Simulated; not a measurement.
## CH6FGeNO, SMILES N[CH2][GeH]([OH])[F]: vertical spin-state energies, step by step

With the Python package of the program (0.2.0).

Run as a notebook:

```python
from dataclasses import dataclass

import dft as az
```

```python
@dataclass(frozen=True)
class Options:
    basis: str = "def2-TZVP"
    functional: str = "PBE0"
```

```python
cfg = Options()
```

```python
GEOMETRY = """
N    -0.51120    1.39240    1.03890
C    -0.77540    0.50660   -0.07680
Ge    0.61780   -0.81930   -0.11560
O     0.45090   -1.94680   -1.45910
F     0.65450   -1.71230    1.39770
H     0.29120    2.02190    0.81050
H    -1.33950    2.10470    1.04520
H    -1.70440    0.00440    0.05020
H    -0.77810    1.07330   -1.00170
H     2.01780   -0.10960   -0.26600
H     1.14190   -2.57240   -1.40250
"""
```

```python
ch6fgeno = az.Crystal.molecule()
for line in GEOMETRY.strip().splitlines():
    symbol, *xyz = line.split()
    ch6fgeno = ch6fgeno.atom(symbol, [float(v) for v in xyz])
```

```python
model = (
    ch6fgeno.calculation()
    .basis(gaussian=cfg.basis)
    .functional(cfg.functional)
)
found = {}
for unpaired in [0, 2]:
    data = model.spin("collinear", total=unpaired).run(threads=1, backend="cpu").report
    s = unpaired / 2
    found[unpaired] = data["free_energy_ev"]
    print(f"2S+1 = {unpaired + 1}: E = {found[unpaired]:.5f} eV, <S^2> = {abs(data['mean_field']['state']['spin_squared']):.3f} (pure state {s * (s + 1):.2f})")
lowest = min(found, key=found.get)
for unpaired, e in found.items():
    print(f"multiplicity {unpaired + 1}: {96.485332 * (e - found[lowest]):.1f} kJ/mol above the lowest")
```

    2S+1 = 1: E = -63896.49897 eV, <S^2> = 0.000 (pure state 0.00)
    2S+1 = 3: E = -63890.69177 eV, <S^2> = 2.004 (pure state 2.00)
    multiplicity 1: 0.0 kJ/mol above the lowest
    multiplicity 3: 560.3 kJ/mol above the lowest

In order: multiplicity 1 (+0.00 eV) and multiplicity 3 (+5.81 eV), all at the one geometry.

Total energies depend on the basis set; only differences at equal settings carry meaning. The geometry is a force-field or estimated start, not a minimum of this method, and the basis set is short of its limit. All parts are taken at fixed geometry, without zero-point energy. It ran for 35 s on 1 thread of Arm Neoverse V2 (shared host), peak memory 0.73 GiB.
